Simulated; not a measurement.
# LaAl2Zn2: the cost of one run

Method: DFT PBE, scalar-relativistic, plane waves, PAW, unless a step names another level.

9 further runs of the same task are left out: 2 that didn't finish, 7 set aside as unsound or not needed.

## 1. The formula and the candidates

Pauling electronegativities: La 1.10, Al 1.61, Zn 1.65 (spread 0.55). It is an alloy, so charge balance gives no guide. Tabulated atomic sizes suggest about 17 Å³/atom. 22 candidates were drawn, by swapping species into database cells of other compounds, at random by space group and Wyckoff sites, or by hand, as the table says:

```csv
name,made from,space group no.,Wyckoff sites,atoms (primitive cell),V (Å³/atom)
c01,database cell of GdCu2Sn2,129,"La 2c; Al 2a, 2c; Zn 2b, 2c",10,17.1
c02,database cell of NdP2Rh2,129,"La 2c; Al 2b, 2c; Zn 2a, 2c",10,15.8
c03,random,191,La 1a; Al 2d; Zn 2c,5,22.6
c04,random,65,La 2d; Al 4l; Zn 4g,5,19.5
c05,random,191,La 1a; Al 2c; Zn 2d,5,18.2
c06,random,10,"La 1f; Al 1c, 1e; Zn 2m",5,17.9
c07,database cell of Dy2MgSi2,127,La 2a; Al 4h; Zn 4g,10,19.8
c08,random,107,La 2a; Al 4b; Zn 4b,5,19.2
c09,random,139,La 2a; Al 4c; Zn 4e,5,18.9
c10,random,12,"La 2d; Al 4e; Zn 2c, 2b",5,21.3
c11,database cell of BaAg2Ge2,139,La 2a; Al 4d; Zn 4e,5,17.6
c12,database cell of YbZn2P2,164,La 1a; Al 2d; Zn 2d,5,18.7
c13,database cell of NdAl2Ga2,12,La 2a; Al 4h; Zn 4i,5,18.5
c14,random,123,"La 1d; Al 2g; Zn 1c, 1b",5,18.6
c15,random,129,"La 2c; Al 4e; Zn 2b, 2c",10,20.4
c16,random,123,"La 1d; Al 2h; Zn 1b, 1a",5,19.6
c17,random,139,La 2a; Al 4d; Zn 4c,5,19.7
c18,random,38,"La 2b; Al 4c; Zn 2a, 2a",5,18.3
c19,database cell of NdCo2B2,139,La 2a; Al 4e; Zn 4d,5,17.9
c20,random,55,La 2c; Al 4h; Zn 4e,10,17.6
c21,random,55,La 2b; Al 4h; Zn 4g,10,21.1
c22,random,136,La 2a; Al 4f; Zn 4g,10,17.7
```

## 2. Screening run of c02

input.yaml reads:

```yaml
crystal:
  lattice:
    - [4.09578613, 0.0, 0.0]
    - [0.0, 4.09578613, 0.0]
    - [0.0, 0.0, 9.41234947]
  atoms:
    - { symbol: La, position: [0.0, 0.5, 0.25759771] }
    - { symbol: La, position: [0.5, 0.0, 0.74240229] }
    - { symbol: Al, position: [0.0, 0.0, 0.5] }
    - { symbol: Al, position: [0.5, 0.5, 0.5] }
    - { symbol: Al, position: [0.0, 0.5, 0.86162901] }
    - { symbol: Al, position: [0.5, 0.0, 0.13837099] }
    - { symbol: Zn, position: [0.0, 0.0, 0.0] }
    - { symbol: Zn, position: [0.5, 0.5, 0.0] }
    - { symbol: Zn, position: [0.0, 0.5, 0.61117589] }
    - { symbol: Zn, position: [0.5, 0.0, 0.38882411] }
basis:
  ecutwfc: 420
kpoints:
  mp_grid: { grid: [4, 4, 2] }
hamiltonian:
  xc: pbe
scf:
  occupations: { method: gaussian, width: 0.2 }
  lower_state_search: "off"
output:
  forces: true
  stress: true
  eigenvalues: true
relax:
  adjacent_minimum: "off"
  f_tol: 0.08
  max_steps: 16
  cell: { stress_tol: 0.8 }
```

Launch:

```bash
$ dft run input.yaml --threads 1 --pin off --max-ram 2560MiB --backend cpu --events-out ev --progress --plain --runs-dir out
```

What time and memory should one allow on 1 thread of Intel Xeon at 2.50GHz (Skylake/Cascade Lake), shared host?

About 2.3 min, with a peak of 0.52 GiB.
